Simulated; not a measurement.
# r2SCAN/def2-SVP (core potential) run of HfCl4 (hafnium tetrachloride)

What is the vertical ionisation energy of HfCl4 (hafnium tetrachloride) at r2SCAN/def2-SVP (core potential)? 

Program for the calculation: unnamed code.

## Step 1: The structure to begin with

HfCl4 has 5 atoms, charge 0, and is taken as a singlet. SMILES: `[Cl][Hf]([Cl])([Cl])[Cl]`. The shape is that of a PBE0-D4/def2-TZVP optimisation.

Bond lengths: Cl1–Hf2 2.318 Å, Hf2–Cl3 2.318 Å, Hf2–Cl4 2.318 Å, Hf2–Cl5 2.318 Å. Angles: Cl1–Hf2–Cl3 109.5°, Cl1–Hf2–Cl4 109.5°, Cl1–Hf2–Cl5 109.5°, Cl3–Hf2–Cl4 109.5°, Cl3–Hf2–Cl5 109.5°, Cl4–Hf2–Cl5 109.5°.

## Step 2: A single-point energy at r2SCAN/def2-SVP (core potential)

File in.yaml:

```yaml
crystal:
  periodic: [false, false, false]
  atoms:
    - {symbol: Cl, position_ang: [-0.049920, -0.218520, 2.307050]}
    - {symbol: Hf, position_ang: [0.000120, -0.000030, 0.000030]}
    - {symbol: Cl, position_ang: [1.506260, -1.521760, -0.888040]}
    - {symbol: Cl, position_ang: [-2.112190, -0.411630, -0.860750]}
    - {symbol: Cl, position_ang: [0.655730, 2.151940, -0.558290]}
basis:
  gaussian:
    orbitals: def2-SVP
hamiltonian:
  xc: r2scan
accuracy: high
output: {orbitals: {seedname: orbitals}}
```

Started as:

```
$ dft run in.yaml --threads 1 --pin off --max-ram 3480MiB --events-out events.jsonl --progress --plain --runs-dir runs
```

Output:

```text
Warning: RAYON_NUM_THREADS=1 ignored (pool sized by the plan → 1); use --threads N
Functional definition: r2SCAN
  name "r2SCAN"
  parameter k0 = 0.174
  parameter k1 = 0.065
  parameter a1 = 4.9479
  exchange = r2scan_x(k0 = k0, k1 = k1, a1 = a1)
  correlation = r2scan_c
2067 factors; integrals over basis functions are off by at most 3.9e-8 eV
mean field evaluation 1: about -51387.5395 eV, gradient 1.8e1 eV
mean field evaluation 2: about -51385.7981 eV, gradient 3.2e1 eV
mean field evaluation 4: about -51388.3424 eV, gradient 7.7e-1 eV
mean field evaluation 8: about -51388.3404 eV, gradient 1.3e-3 eV
mean field evaluation 16: about -51388.3404 eV, gradient 1.0e-7 eV
mean field -51388.34040747 eV, -1888.4866777063 hartree, gradient 3.7e-8 eV, S^2 0.000000; 0 other end points of the search recorded, 0 dependent functions left out
reference -51388.34040921 eV, -1888.4866777703 hartree; 40, 40 occupied and 64, 64 virtual orbitals, 2067 factors
Total energy: -51388.34040921 eV, -1888.4866777703 hartree
```

It took 9.6 s on 1 thread of AMD EPYC 9R45 (Zen 5), shared host; peak memory 0.42 GiB.

## Step 3: The doublet cation, same level

File job.yaml:

```yaml
crystal:
  periodic: [false, false, false]
  atoms:
    - {symbol: Cl, position_ang: [-0.049920, -0.218520, 2.307050]}
    - {symbol: Hf, position_ang: [0.000120, -0.000030, 0.000030]}
    - {symbol: Cl, position_ang: [1.506260, -1.521760, -0.888040]}
    - {symbol: Cl, position_ang: [-2.112190, -0.411630, -0.860750]}
    - {symbol: Cl, position_ang: [0.655730, 2.151940, -0.558290]}
basis:
  gaussian: {orbitals: def2-SVP}
total_charge: 1
magnetization: {spin_polarized: true, initial_magnetization: 1}
hamiltonian: {xc: r2scan}
accuracy: high
output: {orbitals: {seedname: orbitals}}
```

Started as:

```
$ dft run job.yaml --threads 1 --pin off --max-ram 3480MiB --events-out events.jsonl --progress --plain --runs-dir runs
```

Output:

```text
Warning: RAYON_NUM_THREADS=1 ignored (pool sized by the plan → 1); use --threads N
Functional definition: r2SCAN
  name "r2SCAN"
  parameter k0 = 0.174
  parameter k1 = 0.065
  parameter a1 = 4.9479
  exchange = r2scan_x(k0 = k0, k1 = k1, a1 = a1)
  correlation = r2scan_c
2067 factors; integrals over basis functions are off by at most 3.9e-8 eV
mean field evaluation 1: about -51375.4449 eV, gradient 1.7e1 eV
mean field evaluation 2: about -51368.6901 eV, gradient 3.4e1 eV
mean field evaluation 4: about -51375.1226 eV, gradient 1.4e1 eV
mean field evaluation 8: about -51376.4102 eV, gradient 7.4e0 eV
mean field evaluation 16: about -51376.9688 eV, gradient 3.4e-2 eV
mean field evaluation 32: about -51376.4478 eV, gradient 2.5e0 eV
mean field evaluation 64: about -51375.9620 eV, gradient 3.4e-2 eV
mean field evaluation 96: about -51376.6044 eV, gradient 2.2e0 eV
mean field evaluation 128: about -51376.9138 eV, gradient 6.6e-1 eV
mean field evaluation 160: about -51376.6056 eV, gradient 2.2e0 eV
mean field -51376.96890222 eV, -1888.0687825964 hartree, gradient 2.3e-8 eV, S^2 0.754326; 20 other end points of the search recorded, 0 dependent functions left out
reference -51376.96891223 eV, -1888.0687829643 hartree; 40, 39 occupied and 64, 65 virtual orbitals, 2067 factors
Total energy: -51376.96891223 eV, -1888.0687829643 hartree
```

It took 2.1 min on 1 thread of AMD EPYC 9R45 (Zen 5), shared host; peak memory 0.75 GiB.

## Step 4: What came out

Level: r2SCAN/def2-SVP (core potential).

| quantity | value |
| --- | --- |
| singlet HfCl4: total energy | -1888.48668 Eh |
| singlet HfCl4: HOMO energy | -8.77 eV |
| singlet HfCl4: LUMO energy | -2.84 eV |
| singlet HfCl4: HOMO–LUMO gap | 5.93 eV |
| doublet cation: total energy | -1888.06878 Eh |
| doublet cation: HOMO energy (highest over α and β) | -14.03 eV |
| doublet cation: LUMO energy (lowest over α and β) | -13.97 eV |
| doublet cation: ⟨S²⟩ | 0.754 |
| vertical ionisation energy (to the doublet cation) | 11.371 eV |

The vertical ionisation energy comes to 11.37 eV (1097 kJ/mol). −ε(HOMO) before ionisation, 8.77 eV, is 2.60 eV below this ionisation energy.
